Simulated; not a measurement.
# ClFHIOZr: an energy map over bond length O1–Zr2 and bond length Zr2–Cl4

How does the energy of ClFHIOZr, SMILES [OH][Zr]([F])([Cl])[I] change over two coordinates at once? A grid of runs gives the map.

Computed with an electronic-structure code. Level: RKS PBE-D4/def2-SVP.

**1. Where the work starts**

SMILES `[OH][Zr]([F])([Cl])[I]`, 6 atoms, charge 0, spin multiplicity 1.

Atoms are counted from 1 here; the program's logs count them from 0.

Bond lengths: O1–Zr2 1.896 Å, O1–H6 0.968 Å, Zr2–F3 1.905 Å, Zr2–Cl4 2.357 Å, Zr2–I5 2.731 Å. Angles: Zr2–O1–H6 179.1°, O1–Zr2–F3 109.1°, O1–Zr2–Cl4 109.6°, O1–Zr2–I5 108.9°, F3–Zr2–Cl4 109.7°, F3–Zr2–I5 109.4°, Cl4–Zr2–I5 110.0°.

Coordinates:

```
O    -1.0542    1.0009   -0.2767
Zr    0.2182   -0.3788   -0.0072
F     0.1328   -1.6008   -1.4657
Cl   -0.2546   -1.5107    2.0048
I     2.7130    0.7276    0.1047
H    -1.7131    1.6979   -0.4059
```

This geometry comes from a loose relaxation at PBE in a small basis, which is not shown.

**2. Relaxing the molecule**

The input, input.yaml:

```yaml
crystal:
  periodic: [false, false, false]
  atoms:
    - { symbol: O, position_ang: [-1.054199, 1.000908, -0.276706] }
    - { symbol: Zr, position_ang: [0.218201, -0.378811, -0.007249] }
    - { symbol: F, position_ang: [0.132782, -1.600837, -1.465748] }
    - { symbol: Cl, position_ang: [-0.254594, -1.510717, 2.004824] }
    - { symbol: I, position_ang: [2.713002, 0.727558, 0.104726] }
    - { symbol: H, position_ang: [-1.713092, 1.697898, -0.405946] }
basis:
  gaussian: { orbitals: def2-SVP }
hamiltonian:
  xc: pbe
  dispersion: d4
output:
  forces: true
relax:
  f_tol: 0.003
  max_steps: 120
```

Command:

```console
> dft run input.yaml --threads 1 --pin off --max-ram 2560MiB --backend cpu --events-out ev --progress --plain --runs-dir out
```

The program printed, cut to the lines that bear on the results:

```text
Warning: RAYON_NUM_THREADS=1 ignored (pool sized by the plan → 1); use --threads N
[...]
Functional definition: PBE
[...]
1138 factors; their error is unknown
[...]
mean field -26675.10451506 eV, -980.2920098931 hartree, gradient 4.6e-5 eV, S^2 0.000000; 0 other end points of the search recorded, 0 dependent functions left out
[...]
reference -26675.10458852 eV, -980.2920125927 hartree; 36, 36 occupied and 72, 72 virtual orbitals, 1138 factors
relax step   1: F+E_penalty+E_count = -26675.29140880 eV  Δ(F+E_penalty+E_count) = +0.000e0 eV  max|allowed force component| = 8.641e-3 eV/Å  Δτ_max = 0.0000 Å  (29 SCF iters, accepted)
[...]
relax step   2: F+E_penalty+E_count = -26675.29141089 eV  Δ(F+E_penalty+E_count) = -2.087e-6 eV  max|allowed force component| = 1.480e-3 eV/Å  Δτ_max = 0.0005 Å  (21 SCF iters, accepted)
1138 factors; their error is unknown
[...]
mean field -26675.10450940 eV, -980.2920096852 hartree, gradient 2.8e-5 eV, S^2 0.000000; 1 other end points of the search recorded, 0 dependent functions left out
[...]
reference -26675.10458286 eV, -980.2920123848 hartree; 36, 36 occupied and 72, 72 virtual orbitals, 1138 factors
Total energy: -26675.29148435 eV, -980.2988808878 hartree
Atom 0 at    -1.054161     1.000646    -0.276528 Å, force     0.001258    -0.001379     0.001480 eV/Å
Atom 1 at     0.218524    -0.378678    -0.007142 Å, force    -0.000359     0.000316    -0.001171 eV/Å
Atom 2 at     0.132598    -1.600547    -1.465668 Å, force    -0.000201     0.000090    -0.000106 eV/Å
Atom 3 at    -0.254890    -1.510428     2.004545 Å, force    -0.000339    -0.000578     0.000967 eV/Å
Atom 4 at     2.713308     0.727453     0.104659 Å, force     0.000814     0.000408    -0.000022 eV/Å
Atom 5 at    -1.713279     1.697553    -0.405964 Å, force    -0.001172     0.001143    -0.001148 eV/Å
Dipole moment:    -0.445891     0.420856    -0.123400 e Å
```

It took 17 s on 1 thread of AMD EPYC 7R43 (Zen 3), shared host; peak memory 0.2 GiB.

The steps of the relaxation:

```tsv
step	energy from step 1 (eV)	largest force component (eV/Å)
1	0.0000	0.0086
2	0.0000	0.0015
```

Distances of close pairs at the start and the end, largest changes first:

```tsv
bond	before (Å)	after (Å)	change (Å)
Zr2–Cl4	2.357	2.356	-0.000
O1–H6	0.968	0.968	+0.000
Zr2–I5	2.731	2.731	-0.000
O1–Zr2	1.896	1.896	-0.000
Zr2–F3	1.905	1.905	-0.000
```

**3. Setting up the map**

- bond length O1–Zr2: 9 values from 1.593 to 2.465 Å
- bond length Zr2–Cl4: 9 values from 1.932 to 3.534 Å

Nothing else is relaxed (all other coordinates rigid). Energies count from the relaxed molecule at the same level. Points are written as (first, second).

Of the runs on the grid, 3 are shown in the steps below; the others differ only in the two coordinates.

**4. Point (2.356 Å, 2.934 Å)**

The input, input.yaml:

```yaml
crystal:
  periodic: [false, false, false]
  atoms:
    - { symbol: O, position_ang: [-1.054161, 1.000646, -0.276528] }
    - { symbol: Zr, position_ang: [0.527295, -0.713321, 0.058215] }
    - { symbol: F, position_ang: [0.441369, -1.935189, -1.400312] }
    - { symbol: Cl, position_ang: [-0.062203, -2.122581, 2.563177] }
    - { symbol: I, position_ang: [3.022079, 0.39281, 0.170016] }
    - { symbol: H, position_ang: [-1.713279, 1.697553, -0.405964] }
basis:
  gaussian: { orbitals: def2-SVP }
hamiltonian:
  xc: pbe
  dispersion: d4
output:
  forces: true
```

Command:

```console
> dft run input.yaml --threads 1 --pin off --max-ram 2560MiB --backend cpu --events-out ev --progress --plain --runs-dir out
```

The program printed, cut to the lines that bear on the results:

```text
Warning: RAYON_NUM_THREADS=1 ignored (pool sized by the plan → 1); use --threads N
[...]
Functional definition: PBE
[...]
1138 factors; their error is unknown
[...]
mean field -26672.18517972 eV, -980.1847262981 hartree, gradient 6.7e-5 eV, S^2 0.000000; 0 other end points of the search recorded, 0 dependent functions left out
[...]
reference -26672.18525234 eV, -980.1847289671 hartree; 36, 36 occupied and 72, 72 virtual orbitals, 1138 factors
Total energy: -26672.34237643 eV, -980.1905031707 hartree
Atom 0 at    -1.054161     1.000646    -0.276528 Å, force     3.434268    -3.677565     0.747559 eV/Å
Atom 1 at     0.527295    -0.713321     0.058215 Å, force    -3.715466     2.076113     1.334956 eV/Å
Atom 2 at     0.441369    -1.935189    -1.400312 Å, force     0.139390     0.454820     0.593193 eV/Å
Atom 3 at    -0.062203    -2.122581     2.563177 Å, force     0.659072     1.435009    -2.608733 eV/Å
Atom 4 at     3.022079     0.392810     0.170016 Å, force    -0.499199    -0.292617    -0.043097 eV/Å
Atom 5 at    -1.713279     1.697553    -0.405964 Å, force    -0.018065     0.004241    -0.023879 eV/Å
Dipole moment:     0.126816     0.448685    -0.460170 e Å
```

Run time: 4.6 s. Hardware: 1 thread of AMD EPYC 7R43 (Zen 3), shared host; peak memory 0.15 GiB.

That is 2.95 eV from the zero.

**5. Grid point (1.920 Å, 2.333 Å)**

The input, input.yaml:

```yaml
crystal:
  periodic: [false, false, false]
  atoms:
    - { symbol: O, position_ang: [-1.054161, 1.000646, -0.276528] }
    - { symbol: Zr, position_ang: [0.234631, -0.396135, -0.003733] }
    - { symbol: F, position_ang: [0.148706, -1.618004, -1.462259] }
    - { symbol: Cl, position_ang: [-0.234114, -1.516722, 1.988114] }
    - { symbol: I, position_ang: [2.729416, 0.709996, 0.108068] }
    - { symbol: H, position_ang: [-1.713279, 1.697553, -0.405964] }
basis:
  gaussian: { orbitals: def2-SVP }
hamiltonian:
  xc: pbe
  dispersion: d4
output:
  forces: true
```

Command:

```console
> dft run input.yaml --threads 1 --pin off --max-ram 2560MiB --backend cpu --events-out ev --progress --plain --runs-dir out
```

The program printed, cut to the lines that bear on the results:

```text
Warning: RAYON_NUM_THREADS=1 ignored (pool sized by the plan → 1); use --threads N
[...]
Functional definition: PBE
[...]
1138 factors; their error is unknown
[...]
mean field -26675.09299521 eV, -980.2915865464 hartree, gradient 4.3e-5 eV, S^2 0.000000; 0 other end points of the search recorded, 0 dependent functions left out
[...]
reference -26675.09306861 eV, -980.2915892439 hartree; 36, 36 occupied and 72, 72 virtual orbitals, 1138 factors
Total energy: -26675.27990880 eV, -980.2984554944 hartree
Atom 0 at    -1.054161     1.000646    -0.276528 Å, force     0.417630    -0.450497     0.092898 eV/Å
Atom 1 at     0.234631    -0.396135    -0.003733 Å, force    -0.377886     0.644033    -0.393761 eV/Å
Atom 2 at     0.148706    -1.618004    -1.462259 Å, force     0.008173    -0.004725     0.016493 eV/Å
Atom 3 at    -0.234114    -1.516722     1.988114 Å, force    -0.057789    -0.163160     0.277213 eV/Å
Atom 4 at     2.729416     0.709996     0.108068 Å, force    -0.001659    -0.010587     0.004333 eV/Å
Atom 5 at    -1.713279     1.697553    -0.405964 Å, force     0.011531    -0.015064     0.002825 eV/Å
Dipole moment:    -0.431337     0.389139    -0.096355 e Å
```

Run time: 5 s. Hardware: 1 thread of AMD EPYC 7R43 (Zen 3), shared host; peak memory 0.16 GiB.

Energy on the map's scale: 0.012 eV.

**6. Point (2.247 Å, 2.934 Å)**

The input, input.yaml:

```yaml
crystal:
  periodic: [false, false, false]
  atoms:
    - { symbol: O, position_ang: [-1.054161, 1.000646, -0.276528] }
    - { symbol: Zr, position_ang: [0.454129, -0.634024, 0.042728] }
    - { symbol: F, position_ang: [0.368203, -1.855893, -1.415798] }
    - { symbol: Cl, position_ang: [-0.135369, -2.043284, 2.54769] }
    - { symbol: I, position_ang: [2.948913, 0.472107, 0.154529] }
    - { symbol: H, position_ang: [-1.713279, 1.697553, -0.405964] }
basis:
  gaussian: { orbitals: def2-SVP }
hamiltonian:
  xc: pbe
  dispersion: d4
output:
  forces: true
```

Command:

```console
> dft run input.yaml --threads 1 --pin off --max-ram 2560MiB --backend cpu --events-out ev --progress --plain --runs-dir out
```

The program printed, cut to the lines that bear on the results:

```text
Warning: RAYON_NUM_THREADS=1 ignored (pool sized by the plan → 1); use --threads N
[...]
Functional definition: PBE
[...]
1138 factors; their error is unknown
[...]
mean field -26672.73083380 eV, -980.2047787160 hartree, gradient 4.7e-5 eV, S^2 0.000000; 0 other end points of the search recorded, 0 dependent functions left out
[...]
reference -26672.73090657 eV, -980.2047813901 hartree; 36, 36 occupied and 72, 72 virtual orbitals, 1138 factors
Total energy: -26672.89016614 eV, -980.2106340715 hartree
Atom 0 at    -1.054161     1.000646    -0.276528 Å, force     3.319413    -3.560295     0.716347 eV/Å
Atom 1 at     0.454129    -0.634024     0.042728 Å, force    -3.648092     1.989587     1.394936 eV/Å
Atom 2 at     0.368203    -1.855893    -1.415798 Å, force     0.127080     0.418690     0.537814 eV/Å
Atom 3 at    -0.135369    -2.043284     2.547690 Å, force     0.648979     1.428054    -2.590392 eV/Å
Atom 4 at     2.948913     0.472107     0.154529 Å, force    -0.451518    -0.262522    -0.042761 eV/Å
Atom 5 at    -1.713279     1.697553    -0.405964 Å, force     0.004138    -0.013514    -0.015945 eV/Å
Dipole moment:     0.049980     0.509435    -0.485138 e Å
```

It took 4.4 s on 1 thread of AMD EPYC 7R43 (Zen 3), shared host; peak memory 0.16 GiB.

Energy on the map's scale: 2.40 eV.

**7. Energy over the grid**

81 points were computed. Energies in eV, from the relaxed molecule at the same level:

| bond length Zr2–Cl4 (Å) ↓, bond length O1–Zr2 (Å) → | 1.593 | 1.702 | 1.811 | 1.920 | 2.029 | 2.138 | 2.247 | 2.356 | 2.465 |
| --- | --- | --- | --- | --- | --- | --- | --- | --- | --- |
| 3.534 | 4.79 | 3.42 | 2.87 | 2.83 | 3.09 | 3.52 | 4.05 | 4.61 | 5.16 |
| 3.334 | 4.31 | 2.94 | 2.38 | 2.33 | 2.59 | 3.02 | 3.55 | 4.10 | 4.66 |
| 3.134 | 3.80 | 2.42 | 1.85 | 1.80 | 2.05 | 2.48 | 2.99 | 3.54 | 4.09 |
| 2.934 | 3.26 | 1.87 | 1.29 | 1.22 | 1.47 | 1.89 | 2.40 | 2.95 | 3.50 |
| 2.733 | 2.73 | 1.32 | 0.73 | 0.65 | 0.89 | 1.30 | 1.80 | 2.35 | 2.89 |
| 2.533 | 2.32 | 0.89 | 0.28 | 0.19 | 0.41 | 0.81 | 1.30 | 1.84 | 2.37 |
| 2.333 | 2.21 | 0.76 | 0.13 | 0.01 | 0.21 | 0.60 | 1.08 | 1.60 | 2.13 |
| 2.132 | 2.79 | 1.31 | 0.64 | 0.50 | 0.68 | 1.04 | 1.50 | 2.01 | 2.52 |
| 1.932 | 4.83 | 3.30 | 2.60 | 2.43 | 2.58 | 2.91 | 3.35 | 3.84 | 4.34 |

On the same grid, largest force on an atom (eV/Å):

| bond length Zr2–Cl4 (Å) ↓, bond length O1–Zr2 (Å) → | 1.593 | 1.702 | 1.811 | 1.920 | 2.029 | 2.138 | 2.247 | 2.356 | 2.465 |
| --- | --- | --- | --- | --- | --- | --- | --- | --- | --- |
| 3.534 | 18.8 | 9.6 | 3.9 | 2.3 | 3.4 | 4.5 | 5.1 | 5.2 | 5.1 |
| 3.334 | 19.1 | 9.8 | 4.2 | 2.6 | 3.4 | 4.5 | 5.0 | 5.2 | 5.1 |
| 3.134 | 19.2 | 10.0 | 4.4 | 2.8 | 3.3 | 4.4 | 5.0 | 5.1 | 5.1 |
| 2.934 | 19.3 | 10.2 | 4.6 | 2.9 | 3.2 | 4.4 | 4.9 | 5.1 | 5.0 |
| 2.733 | 19.3 | 10.1 | 4.5 | 2.7 | 3.1 | 4.3 | 4.8 | 5.0 | 5.0 |
| 2.533 | 19.0 | 9.7 | 4.0 | 1.8 | 3.0 | 4.1 | 4.7 | 4.9 | 4.9 |
| 2.333 | 18.4 | 9.0 | 3.0 | 0.8 | 3.0 | 4.2 | 4.8 | 4.9 | 4.8 |
| 2.132 | 18.1 | 9.1 | 5.3 | 5.4 | 6.7 | 7.5 | 8.0 | 8.1 | 8.0 |
| 1.932 | 20.2 | 15.7 | 15.5 | 15.6 | 16.5 | 17.1 | 17.4 | 17.4 | 17.3 |

On the same grid, dipole moment (D):

```csv
"bond length Zr2–Cl4 (Å) ↓, bond length O1–Zr2 (Å) →",1.593,1.702,1.811,1.920,2.029,2.138,2.247,2.356,2.465
3.534,8.0,7.5,7.0,6.5,6.1,5.8,5.5,5.2,5.0
3.334,7.4,6.9,6.4,5.9,5.5,5.1,4.9,4.6,4.4
3.134,6.9,6.3,5.7,5.2,4.8,4.5,4.2,3.9,3.8
2.934,6.3,5.6,5.1,4.6,4.1,3.7,3.4,3.1,3.0
2.733,5.7,5.1,4.4,3.9,3.4,2.9,2.6,2.3,2.1
2.533,5.2,4.5,3.9,3.2,2.7,2.2,1.7,1.4,1.2
2.333,4.9,4.2,3.5,2.8,2.2,1.6,1.1,0.6,0.3
2.132,4.8,4.1,3.4,2.8,2.2,1.7,1.3,1.1,1.1
1.932,4.9,4.3,3.7,3.2,2.8,2.5,2.3,2.3,2.3
```

**8. Summary of results**

```
                       quantity                                                                             value
                   lowest point                                                      (1.920 Å, 2.333 Å), 0.012 eV
         highest computed point                                      (2.465 Å, 3.534 Å), 5.15 eV above the lowest
largest force on an atom (eV/Å)  0.8 at (1.920 Å, 2.333 Å) to 20.2 at (1.593 Å, 1.932 Å); 0.8 at the lowest point
              dipole moment (D)   0.3 at (2.465 Å, 2.333 Å) to 8.0 at (1.593 Å, 3.534 Å); 2.8 at the lowest point
        time for the whole task                                                   12 min on 1 thread, shared host
```

What this shows: The lowest computed point is at (1.920 Å, 2.333 Å), 0.012 eV from the relaxed molecule at the same level. The highest computed point, (2.465 Å, 3.534 Å), lies 5.15 eV above the lowest. Round the minimum the two coordinates are nearly uncoupled.
